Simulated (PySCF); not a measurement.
# CH7FGeSi: core binding energies at several levels of theory

How much do the core binding energies of CH7FGeSi (`C[Si@H](F)[GeH3]`) depend on the level of theory, and what does each level cost?

Computed with PySCF 2.14.0, with density-fitted response routines of our own, on a single molecule in the gas phase. Atoms are numbered from 0 throughout.

## Step 1: Starting geometry

11 atoms, charge 0, multiplicity 1; geometry from: GFN2-xTB. The atoms were then displaced at random by about 0.01 Å, so the start is not that level's minimum.

Bonds of the start (Å): C0–Si1 1.88, Si1–F2 1.62, Si1–Ge3 2.36, C0–H4 1.12, C0–H5 1.08, C0–H6 1.07, Si1–H7 1.46, Ge3–H8 1.49, Ge3–H9 1.46, Ge3–H10 1.50.

## Step 2: Geometry optimisation at PBE0-D3(BJ)/def2-SVP

Job settings and geometry (Å):

```
{"job": {"xc": "PBE0", "basis": "def2-SVP", "d3": "d3bj", "grid": 1, "shake": 0.01, "kind": "geom"}, "charge": 0, "multiplicity": 1}
C     -1.720610    -0.301310    -0.160580
Si    -0.237590     0.774330     0.274390
F     -0.234190     2.017440    -0.768170
Ge     1.807910    -0.374040    -0.001400
H     -2.660100     0.298980    -0.133110
H     -1.656660    -0.674410    -1.173460
H     -1.836000    -1.115940     0.518280
H     -0.354020     1.443730     1.566510
H      1.700880    -1.570990    -0.875730
H      2.909580     0.415960    -0.548510
H      2.318910    -0.939570     1.286120
```

Run with:

```console
$ OMP_NUM_THREADS=1 python probes_run.py task.json out
```

This one command runs all jobs of the session in turn.

The log of the run:

```text
step   0  E = -2507.72265874  max force = 0.031545
step   1  E = -2507.72966850  max force = 0.008218
step   2  E = -2507.73069601  max force = 0.001766
step   3  E = -2507.73076717  max force = 0.000530
step   4  E = -2507.73080364  max force = 0.000553
step   5  E = -2507.73084998  max force = 0.000922
step   6  E = -2507.73090276  max force = 0.001115
step   7  E = -2507.73099571  max force = 0.000872
step   8  E = -2507.73110808  max force = 0.000814
step   9  E = -2507.73120542  max force = 0.001134
step  10  E = -2507.73132541  max force = 0.000686
step  11  E = -2507.73134521  max force = 0.000371
step  12  E = -2507.73136332  max force = 0.000211
step  13  E = -2507.73137325  max force = 0.000344
optimisation converged
```

It took 63 s on 1 thread of Arm Neoverse V2, shared host; peak memory 0.46 GiB.

The steps of the relaxation:

| step | energy from step 0 (eV) | largest force component (eV/Å) |
| --- | --- | --- |
| 0 | 0.0000 | 1.6221 |
| 1 | -0.1907 | 0.4226 |
| 2 | -0.2187 | 0.0908 |
| 3 | -0.2206 | 0.0273 |
| 4 | -0.2216 | 0.0284 |
| 5 | -0.2229 | 0.0474 |
| 6 | -0.2243 | 0.0573 |
| 7 | -0.2269 | 0.0448 |
| 8 | -0.2299 | 0.0419 |
| 9 | -0.2326 | 0.0583 |
| 10 | -0.2358 | 0.0353 |
| 11 | -0.2364 | 0.0191 |
| 12 | -0.2369 | 0.0109 |
| 13 | -0.2371 | 0.0177 |

Distances of close pairs at the start and the end, largest changes first:

| bond | before (Å) | after (Å) | change (Å) |
| --- | --- | --- | --- |
| Ge3–H9 | 1.462 | 1.539 | +0.077 |
| Ge3–H8 | 1.486 | 1.541 | +0.055 |
| Ge3–H10 | 1.496 | 1.542 | +0.046 |
| C0–H6 | 1.067 | 1.102 | +0.035 |
| Si1–H7 | 1.460 | 1.494 | +0.034 |
| C0–H5 | 1.081 | 1.100 | +0.019 |
| C0–Si1 | 1.883 | 1.866 | -0.017 |
| Si1–Ge3 | 2.362 | 2.379 | +0.017 |

The end geometry stands in the next job.

| at the end point | value |
| --- | --- |
| point group (found at 0.08 Å tolerance) | C1 |
| rotational constants (GHz, main isotopes) | 5.582, 1.727, 1.439 |
| dipole moment (D) | 1.74 |

## Step 3: Core-electron binding energies: SCAN, X2C

Job settings and geometry (Å):

```
{"job": {"kind": "xps"}, "charge": 0, "multiplicity": 1}
C     -1.608145    -0.347027     0.026916
Si    -0.071098     0.706452     0.117762
F     -0.153717     1.845910    -1.054588
Ge     1.916301    -0.547963    -0.249443
H     -2.508531     0.284879     0.079427
H     -1.642695    -0.923870    -0.909317
H     -1.635801    -1.054257     0.871230
H     -0.000951     1.431439     1.422340
H      1.848275    -1.285783    -1.600399
H      3.157696     0.361929    -0.250446
H      2.090495    -1.602317     0.862827
```

With the program's defaults for keys left out, this is: delta-SCF UKS SCAN, pcX-2 on the ionised atom, pcseg-1 elsewhere, spin-free X2C.

The log of the run:

```text
ground state, core basis on atom 0 (C), 139 functions
  cycle   1  E = -2526.18709302  |g| = 6.03e-01
  cycle   2  E = -2526.05324364  |g| = 1.06e+00
  cycle   3  E = -2526.25660076  |g| = 1.29e-01
  cycle   4  E = -2526.25957479  |g| = 4.27e-02
  cycle   5  E = -2526.26000017  |g| = 6.16e-03
  cycle   6  E = -2526.26001240  |g| = 2.37e-03
  cycle   7  E = -2526.26001232  |g| = 4.32e-04
  E(ground) = -2526.42004434 Eh
hole in C 1s of atom 0
  cycle   1  E = -2515.01462900  |g| = 1.50e+00
  cycle   2  E = -2514.45853938  |g| = 1.72e+00
  cycle   3  E = -2515.53966442  |g| = 3.26e-01
  cycle   4  E = -2515.56937366  |g| = 1.97e-01
  cycle   5  E = -2515.58177431  |g| = 5.44e-02
  cycle   6  E = -2515.58269279  |g| = 1.18e-02
  cycle   7  E = -2515.58277044  |g| = 4.45e-03
  cycle   8  E = -2515.58278397  |g| = 9.48e-04
  cycle   9  E = -2515.58278498  |g| = 5.06e-04
  cycle  10  E = -2515.58278493  |g| = 1.62e-04
  E(ion) = -2515.74230614 Eh   <S^2> = 0.7670   hole on atom = 1.000   binding energy = 290.556 eV
ground state, core basis on atom 1 (Si), 150 functions
  cycle   1  E = -2526.36169072  |g| = 2.89e-01
  cycle   2  E = -2526.36175766  |g| = 4.44e-02
  cycle   3  E = -2526.36173366  |g| = 3.62e-02
  cycle   4  E = -2526.36199001  |g| = 7.92e-03
  cycle   5  E = -2526.36200484  |g| = 1.72e-03
  cycle   6  E = -2526.36200465  |g| = 2.82e-04
  E(ground) = -2526.48036462 Eh
hole in Si 1s of atom 1
  cycle   1  E = -2457.39716087  |g| = 4.35e+00
  cycle   2  E = -2457.07012717  |g| = 2.32e+00
  cycle   3  E = -2457.81947765  |g| = 9.65e-01
  cycle   4  E = -2458.40140656  |g| = 3.84e-01
  cycle   5  E = -2458.43739635  |g| = 2.44e-01
  cycle   6  E = -2458.46100189  |g| = 3.28e-02
  cycle   7  E = -2458.46134563  |g| = 1.04e-02
  cycle   8  E = -2458.46139480  |g| = 5.35e-03
  cycle   9  E = -2458.46141224  |g| = 9.67e-04
  cycle  10  E = -2458.46141408  |g| = 3.29e-04
  E(ion) = -2458.58852314 Eh   <S^2> = 0.7523   hole on atom = 1.000   binding energy = 1847.431 eV
hole in Si 2p of atom 1
  cycle   1  E = -2522.05876980  |g| = 1.24e+00
  cycle   2  E = -2521.70606057  |g| = 1.27e+00
  cycle   3  E = -2522.31360659  |g| = 3.48e-01
  cycle   4  E = -2522.38000286  |g| = 1.51e-01
  cycle   5  E = -2522.38431719  |g| = 8.34e-02
  cycle   6  E = -2522.38756477  |g| = 7.35e-03
  cycle   7  E = -2522.38757764  |g| = 5.57e-03
  cycle   8  E = -2522.38759639  |g| = 9.25e-04
  cycle   9  E = -2522.38759444  |g| = 2.14e-04
  E(ion) = -2522.51835364 Eh   <S^2> = 0.7515   hole on atom = 1.002   binding energy = 107.812 eV
  2p3/2 = 107.546 eV   2p1/2 = 108.173 eV
ground state, core basis on atom 2 (F), 139 functions
  cycle   1  E = -2526.30496381  |g| = 1.24e-01
  cycle   2  E = -2526.30426498  |g| = 8.94e-02
  cycle   3  E = -2526.30481416  |g| = 6.87e-02
  cycle   4  E = -2526.30543083  |g| = 7.78e-03
  cycle   5  E = -2526.30545045  |g| = 4.36e-04
  E(ground) = -2526.46823117 Eh
hole in F 1s of atom 2
  cycle   1  E = -2499.97076058  |g| = 2.58e+00
  cycle   2  E = -2499.91408907  |g| = 2.12e+00
  cycle   3  E = -2500.83668463  |g| = 2.95e-01
  cycle   4  E = -2500.85788652  |g| = 1.37e-01
  cycle   5  E = -2500.87125724  |g| = 2.84e-02
  cycle   6  E = -2500.87168233  |g| = 1.14e-02
  cycle   7  E = -2500.87175998  |g| = 2.36e-03
  cycle   8  E = -2500.87176386  |g| = 7.49e-04
  cycle   9  E = -2500.87176334  |g| = 2.65e-04
  E(ion) = -2501.04074133 Eh   <S^2> = 0.7567   hole on atom = 1.000   binding energy = 691.917 eV
```

Run time: 18 s. Hardware: 1 thread of Arm Neoverse V2, shared host; peak memory 0.46 GiB.

Binding energies by hole, beside the orbital energy of the ground state; the difference holds orbital relaxation and, for a density functional, its self-interaction error:

| hole | stands for | environment | ΔSCF (eV; 2p as the shell's mean) | −ε (eV) | ⟨S²⟩ |
| --- | --- | --- | --- | --- | --- |
| C1s on C0 | C0 | methyl carbon bonded to Si | 290.56 | 273.6 | 0.767 |
| Si1s on Si1 | Si1 | silicon bonded to C, F, Ge, H | 1847.43 | 1794.4 | 0.752 |
| Si2p on Si1 | Si1 | silicon bonded to C, F, Ge, H | 107.75 | 97.1 | 0.751 |
| F1s on F2 | F2 | fluorine bonded to Si | 691.92 | 666.2 | 0.757 |

With the spin-orbit splitting: Si1 2p3/2 107.55, 2p1/2 108.17 eV. The table gives each 2p level as the mean over the whole 2p shell (two parts 2p3/2, one part 2p1/2), which differs a little from the single hole in the log.

## Step 4: Core-electron binding energies: B3LYP, X2C

Settings changed since step 3:

```diff
@@ -1,2 +1,2 @@
-{"job": {"kind": "xps"}, "charge": 0, "multiplicity": 1}
+{"job": {"kind": "xps", "xc": "B3LYP"}, "charge": 0, "multiplicity": 1}
 C     -1.608145    -0.347027     0.026916
```

Method: delta-SCF UKS B3LYP, pcX-2 on the ionised atom, pcseg-1 elsewhere, spin-free X2C.

The log of the run:

```text
ground state, core basis on atom 0 (C), 139 functions
  cycle   1  E = -2526.34986027  |g| = 5.76e-01
  cycle   2  E = -2526.26335279  |g| = 9.19e-01
  cycle   3  E = -2526.41424969  |g| = 8.90e-02
  cycle   4  E = -2526.41566039  |g| = 3.18e-02
  cycle   5  E = -2526.41588820  |g| = 4.09e-03
  cycle   6  E = -2526.41589634  |g| = 1.04e-03
  cycle   7  E = -2526.41589528  |g| = 1.41e-04
  E(ground) = -2526.41998949 Eh
hole in C 1s of atom 0
  cycle   1  E = -2515.17396541  |g| = 1.51e+00
  cycle   2  E = -2514.73592530  |g| = 1.67e+00
  cycle   3  E = -2515.70763992  |g| = 2.58e-01
  cycle   4  E = -2515.73008097  |g| = 1.17e-01
  cycle   5  E = -2515.73445727  |g| = 3.00e-02
  cycle   6  E = -2515.73477403  |g| = 4.46e-03
  cycle   7  E = -2515.73478916  |g| = 1.46e-03
  cycle   8  E = -2515.73478914  |g| = 4.93e-04
  E(ion) = -2515.73879599 Eh   <S^2> = 0.7595   hole on atom = 1.000   binding energy = 290.650 eV
ground state, core basis on atom 1 (Si), 150 functions
  cycle   1  E = -2526.48922058  |g| = 1.67e-01
  cycle   2  E = -2526.48935530  |g| = 4.09e-02
  cycle   3  E = -2526.48945742  |g| = 2.21e-02
  cycle   4  E = -2526.48953806  |g| = 3.87e-03
  cycle   5  E = -2526.48954219  |g| = 1.01e-03
  cycle   6  E = -2526.48954025  |g| = 9.05e-05
  E(ground) = -2526.49398393 Eh
hole in Si 1s of atom 1
  cycle   1  E = -2457.56484667  |g| = 4.39e+00
  cycle   2  E = -2457.70001371  |g| = 2.12e+00
  cycle   3  E = -2458.31677701  |g| = 7.76e-01
  cycle   4  E = -2458.60227252  |g| = 3.42e-01
  cycle   5  E = -2458.63833322  |g| = 1.41e-01
  cycle   6  E = -2458.64678907  |g| = 1.30e-02
  cycle   7  E = -2458.64684014  |g| = 7.18e-03
  cycle   8  E = -2458.64686851  |g| = 8.16e-04
  cycle   9  E = -2458.64686821  |g| = 1.72e-04
  E(ion) = -2458.65134794 Eh   <S^2> = 0.7518   hole on atom = 1.000   binding energy = 1846.092 eV
hole in Si 2p of atom 1
  cycle   1  E = -2522.19605048  |g| = 1.23e+00
  cycle   2  E = -2522.08406832  |g| = 1.10e+00
  cycle   3  E = -2522.49175041  |g| = 2.69e-01
  cycle   4  E = -2522.52337124  |g| = 1.18e-01
  cycle   5  E = -2522.52697354  |g| = 4.27e-02
  cycle   6  E = -2522.52790209  |g| = 4.40e-03
  cycle   7  E = -2522.52791077  |g| = 1.46e-03
  cycle   8  E = -2522.52791344  |g| = 2.58e-04
  E(ion) = -2522.53238781 Eh   <S^2> = 0.7517   hole on atom = 1.002   binding energy = 107.801 eV
  2p3/2 = 107.536 eV   2p1/2 = 108.159 eV
ground state, core basis on atom 2 (F), 139 functions
  cycle   1  E = -2526.46722357  |g| = 8.52e-02
  cycle   2  E = -2526.46702395  |g| = 5.39e-02
  cycle   3  E = -2526.46725078  |g| = 3.97e-02
  cycle   4  E = -2526.46746610  |g| = 4.39e-03
  cycle   5  E = -2526.46747216  |g| = 2.42e-04
  E(ground) = -2526.47181591 Eh
hole in F 1s of atom 2
  cycle   1  E = -2500.14230263  |g| = 2.60e+00
  cycle   2  E = -2500.18687994  |g| = 2.09e+00
  cycle   3  E = -2501.03341263  |g| = 2.42e-01
  cycle   4  E = -2501.04662675  |g| = 8.16e-02
  cycle   5  E = -2501.05071509  |g| = 1.63e-02
  cycle   6  E = -2501.05083640  |g| = 5.83e-03
  cycle   7  E = -2501.05085526  |g| = 6.16e-04
  cycle   8  E = -2501.05085637  |g| = 2.62e-04
  E(ion) = -2501.05527751 Eh   <S^2> = 0.7545   hole on atom = 1.000   binding energy = 691.619 eV
```

Wall time 25 s (1 thread of Arm Neoverse V2, shared host); peak memory 0.56 GiB.

The holes in one table. −ε is the ground-state orbital energy:

| hole | stands for | environment | ΔSCF (eV; 2p as the shell's mean) | −ε (eV) | ⟨S²⟩ |
| --- | --- | --- | --- | --- | --- |
| C1s on C0 | C0 | methyl carbon bonded to Si | 290.65 | 277.0 | 0.759 |
| Si1s on Si1 | Si1 | silicon bonded to C, F, Ge, H | 1846.09 | 1803.9 | 0.752 |
| Si2p on Si1 | Si1 | silicon bonded to C, F, Ge, H | 107.74 | 99.7 | 0.752 |
| F1s on F2 | F2 | fluorine bonded to Si | 691.62 | 671.6 | 0.754 |

With the spin-orbit splitting: Si1 2p3/2 107.54, 2p1/2 108.16 eV. The table gives each 2p level as the mean over the whole 2p shell (two parts 2p3/2, one part 2p1/2), which differs a little from the single hole in the log.

## Step 5: Core-electron binding energies: PBE0, X2C

Settings changed since step 4:

```diff
@@ -1,2 +1,2 @@
-{"job": {"kind": "xps", "xc": "B3LYP"}, "charge": 0, "multiplicity": 1}
+{"job": {"kind": "xps", "xc": "PBE0"}, "charge": 0, "multiplicity": 1}
 C     -1.608145    -0.347027     0.026916
```

Level: delta-SCF UKS PBE0, pcX-2 on the ionised atom, pcseg-1 elsewhere, spin-free X2C.

The log of the run:

```text
ground state, core basis on atom 0 (C), 139 functions
  cycle   1  E = -2525.74490873  |g| = 5.22e-01
  cycle   2  E = -2525.69184340  |g| = 7.74e-01
  cycle   3  E = -2525.79784523  |g| = 6.96e-02
  cycle   4  E = -2525.79869303  |g| = 2.60e-02
  cycle   5  E = -2525.79885033  |g| = 2.93e-03
  cycle   6  E = -2525.79885255  |g| = 7.47e-04
  cycle   7  E = -2525.79885050  |g| = 1.25e-04
  E(ground) = -2525.80224081 Eh
hole in C 1s of atom 0
  cycle   1  E = -2514.57680328  |g| = 1.51e+00
  cycle   2  E = -2514.26985423  |g| = 1.55e+00
  cycle   3  E = -2515.11292376  |g| = 2.44e-01
  cycle   4  E = -2515.13392091  |g| = 1.00e-01
  cycle   5  E = -2515.13714427  |g| = 2.55e-02
  cycle   6  E = -2515.13738048  |g| = 3.86e-03
  cycle   7  E = -2515.13739374  |g| = 1.50e-03
  cycle   8  E = -2515.13739572  |g| = 5.10e-04
  cycle   9  E = -2515.13739698  |g| = 1.37e-04
  E(ion) = -2515.14071971 Eh   <S^2> = 0.7627   hole on atom = 1.000   binding energy = 290.115 eV
ground state, core basis on atom 1 (Si), 150 functions
  cycle   1  E = -2525.87221625  |g| = 2.10e-01
  cycle   2  E = -2525.87232884  |g| = 3.21e-02
  cycle   3  E = -2525.87237087  |g| = 2.21e-02
  cycle   4  E = -2525.87246416  |g| = 3.19e-03
  cycle   5  E = -2525.87246607  |g| = 4.45e-04
  E(ground) = -2525.87605954 Eh
hole in Si 1s of atom 1
  cycle   1  E = -2456.97826878  |g| = 4.38e+00
  cycle   2  E = -2457.28321128  |g| = 1.96e+00
  cycle   3  E = -2457.81655257  |g| = 6.82e-01
  cycle   4  E = -2458.02766916  |g| = 2.93e-01
  cycle   5  E = -2458.05489284  |g| = 1.07e-01
  cycle   6  E = -2458.05983053  |g| = 9.81e-03
  cycle   7  E = -2458.05986480  |g| = 5.24e-03
  cycle   8  E = -2458.05988088  |g| = 5.52e-04
  cycle   9  E = -2458.05988132  |g| = 1.51e-04
  E(ion) = -2458.06351074 Eh   <S^2> = 0.7518   hole on atom = 1.000   binding energy = 1845.273 eV
hole in Si 2p of atom 1
  cycle   1  E = -2521.59166602  |g| = 1.23e+00
  cycle   2  E = -2521.55536979  |g| = 1.01e+00
  cycle   3  E = -2521.89309995  |g| = 2.46e-01
  cycle   4  E = -2521.91912626  |g| = 1.01e-01
  cycle   5  E = -2521.92186288  |g| = 3.46e-02
  cycle   6  E = -2521.92246935  |g| = 3.62e-03
  cycle   7  E = -2521.92247581  |g| = 1.29e-03
  cycle   8  E = -2521.92247810  |g| = 2.62e-04
  E(ion) = -2521.92609965 Eh   <S^2> = 0.7521   hole on atom = 1.002   binding energy = 107.484 eV
  2p3/2 = 107.221 eV   2p1/2 = 107.840 eV
ground state, core basis on atom 2 (F), 139 functions
  cycle   1  E = -2525.85067640  |g| = 1.11e-01
  cycle   2  E = -2525.85054129  |g| = 4.76e-02
  cycle   3  E = -2525.85056139  |g| = 4.77e-02
  cycle   4  E = -2525.85087791  |g| = 3.03e-03
  cycle   5  E = -2525.85088573  |g| = 2.22e-04
  E(ground) = -2525.85449465 Eh
hole in F 1s of atom 2
  cycle   1  E = -2499.54547045  |g| = 2.60e+00
  cycle   2  E = -2499.68684555  |g| = 1.98e+00
  cycle   3  E = -2500.44433425  |g| = 2.18e-01
  cycle   4  E = -2500.45523268  |g| = 6.61e-02
  cycle   5  E = -2500.45783446  |g| = 1.34e-02
  cycle   6  E = -2500.45791804  |g| = 4.45e-03
  cycle   7  E = -2500.45793178  |g| = 5.76e-04
  cycle   8  E = -2500.45793088  |g| = 2.29e-04
  E(ion) = -2500.46158461 Eh   <S^2> = 0.7551   hole on atom = 1.000   binding energy = 690.976 eV
```

Run time: 24 s. Hardware: 1 thread of Arm Neoverse V2, shared host; peak memory 0.56 GiB.

The holes in one table. −ε is the ground-state orbital energy:

| hole | stands for | environment | ΔSCF (eV; 2p as the shell's mean) | −ε (eV) | ⟨S²⟩ |
| --- | --- | --- | --- | --- | --- |
| C1s on C0 | C0 | methyl carbon bonded to Si | 290.11 | 278.4 | 0.763 |
| Si1s on Si1 | Si1 | silicon bonded to C, F, Ge, H | 1845.27 | 1807.7 | 0.752 |
| Si2p on Si1 | Si1 | silicon bonded to C, F, Ge, H | 107.43 | 100.4 | 0.752 |
| F1s on F2 | F2 | fluorine bonded to Si | 690.98 | 674.0 | 0.755 |

With the spin-orbit splitting: Si1 2p3/2 107.22, 2p1/2 107.84 eV. The table gives each 2p level as the mean over the whole 2p shell (two parts 2p3/2, one part 2p1/2), which differs a little from the single hole in the log.

## Step 6: X-ray photoelectron lines: PBE, X2C

Settings changed since step 5:

```diff
@@ -1,2 +1,2 @@
-{"job": {"kind": "xps", "xc": "PBE0"}, "charge": 0, "multiplicity": 1}
+{"job": {"kind": "xps", "xc": "PBE"}, "charge": 0, "multiplicity": 1}
 C     -1.608145    -0.347027     0.026916
```

Level: delta-SCF UKS PBE, pcX-2 on the ionised atom, pcseg-1 elsewhere, spin-free X2C.

The log of the run:

```text
ground state, core basis on atom 0 (C), 139 functions
  cycle   1  E = -2525.63603395  |g| = 6.21e-01
  cycle   2  E = -2525.43039620  |g| = 1.21e+00
  cycle   3  E = -2525.71233716  |g| = 1.56e-01
  cycle   4  E = -2525.71682810  |g| = 5.52e-02
  cycle   5  E = -2525.71751059  |g| = 8.34e-03
  cycle   6  E = -2525.71753576  |g| = 2.77e-03
  cycle   7  E = -2525.71754215  |g| = 4.13e-04
  E(ground) = -2525.72215101 Eh
hole in C 1s of atom 0
  cycle   1  E = -2514.50743487  |g| = 1.52e+00
  cycle   2  E = -2513.63255404  |g| = 1.96e+00
  cycle   3  E = -2515.01493342  |g| = 3.54e-01
  cycle   4  E = -2515.04535338  |g| = 2.61e-01
  cycle   5  E = -2515.06847473  |g| = 6.33e-02
  cycle   6  E = -2515.06995858  |g| = 1.32e-02
  cycle   7  E = -2515.07008173  |g| = 2.52e-03
  cycle   8  E = -2515.07008695  |g| = 5.77e-04
  cycle   9  E = -2515.07008522  |g| = 2.23e-04
  E(ion) = -2515.07459708 Eh   <S^2> = 0.7604   hole on atom = 1.000   binding energy = 289.735 eV
ground state, core basis on atom 1 (Si), 150 functions
  cycle   1  E = -2525.79074686  |g| = 2.69e-01
  cycle   2  E = -2525.79075263  |g| = 5.10e-02
  cycle   3  E = -2525.79071190  |g| = 4.29e-02
  cycle   4  E = -2525.79108413  |g| = 6.75e-03
  cycle   5  E = -2525.79109911  |g| = 1.21e-03
  cycle   6  E = -2525.79110214  |g| = 2.06e-04
  E(ground) = -2525.79600599 Eh
hole in Si 1s of atom 1
  cycle   1  E = -2456.93253355  |g| = 4.42e+00
  cycle   2  E = -2455.93019282  |g| = 2.67e+00
  cycle   3  E = -2456.98972623  |g| = 1.15e+00
  cycle   4  E = -2457.91423151  |g| = 4.62e-01
  cycle   5  E = -2457.98332399  |g| = 3.18e-01
  cycle   6  E = -2458.02221745  |g| = 5.47e-02
  cycle   7  E = -2458.02312270  |g| = 1.72e-02
  cycle   8  E = -2458.02329395  |g| = 6.82e-03
  cycle   9  E = -2458.02331972  |g| = 1.48e-03
  cycle  10  E = -2458.02332049  |g| = 3.61e-04
  E(ion) = -2458.02827701 Eh   <S^2> = 0.7514   hole on atom = 1.000   binding energy = 1844.054 eV
hole in Si 2p of atom 1
  cycle   1  E = -2521.52131290  |g| = 1.23e+00
  cycle   2  E = -2520.83613882  |g| = 1.52e+00
  cycle   3  E = -2521.75442317  |g| = 3.76e-01
  cycle   4  E = -2521.84416016  |g| = 1.68e-01
  cycle   5  E = -2521.84853173  |g| = 1.22e-01
  cycle   6  E = -2521.85504993  |g| = 8.17e-03
  cycle   7  E = -2521.85508235  |g| = 4.83e-03
  cycle   8  E = -2521.85509460  |g| = 1.10e-03
  cycle   9  E = -2521.85509613  |g| = 2.52e-04
  E(ion) = -2521.86003914 Eh   <S^2> = 0.7514   hole on atom = 1.002   binding energy = 107.103 eV
  2p3/2 = 106.827 eV   2p1/2 = 107.456 eV
ground state, core basis on atom 2 (F), 139 functions
  cycle   1  E = -2525.76830543  |g| = 1.39e-01
  cycle   2  E = -2525.76758907  |g| = 8.00e-02
  cycle   3  E = -2525.76731374  |g| = 9.41e-02
  cycle   4  E = -2525.76861975  |g| = 8.97e-03
  cycle   5  E = -2525.76864564  |g| = 6.58e-04
  cycle   6  E = -2525.76864694  |g| = 1.20e-04
  E(ground) = -2525.77359119 Eh
hole in F 1s of atom 2
  cycle   1  E = -2499.46722594  |g| = 2.62e+00
  cycle   2  E = -2499.15433100  |g| = 2.37e+00
  cycle   3  E = -2500.32017480  |g| = 3.76e-01
  cycle   4  E = -2500.34692399  |g| = 2.24e-01
  cycle   5  E = -2500.38370125  |g| = 3.59e-02
  cycle   6  E = -2500.38420920  |g| = 1.88e-02
  cycle   7  E = -2500.38443616  |g| = 2.13e-03
  cycle   8  E = -2500.38443968  |g| = 7.54e-04
  cycle   9  E = -2500.38443980  |g| = 8.59e-05
  E(ion) = -2500.38942049 Eh   <S^2> = 0.7541   hole on atom = 1.000   binding energy = 690.738 eV
```

Run time: 11 s. Hardware: 1 thread of Arm Neoverse V2, shared host; peak memory 0.48 GiB.

The holes in one table. −ε is the ground-state orbital energy:

| hole | stands for | environment | ΔSCF (eV; 2p as the shell's mean) | −ε (eV) | ⟨S²⟩ |
| --- | --- | --- | --- | --- | --- |
| C1s on C0 | C0 | methyl carbon bonded to Si | 289.73 | 269.2 | 0.760 |
| Si1s on Si1 | Si1 | silicon bonded to C, F, Ge, H | 1844.05 | 1784.4 | 0.751 |
| Si2p on Si1 | Si1 | silicon bonded to C, F, Ge, H | 107.04 | 94.9 | 0.751 |
| F1s on F2 | F2 | fluorine bonded to Si | 690.74 | 660.1 | 0.754 |

With the spin-orbit splitting: Si1 2p3/2 106.83, 2p1/2 107.46 eV. The table gives each 2p level as the mean over the whole 2p shell (two parts 2p3/2, one part 2p1/2), which differs a little from the single hole in the log.

(Continued in part 2 of 2.)
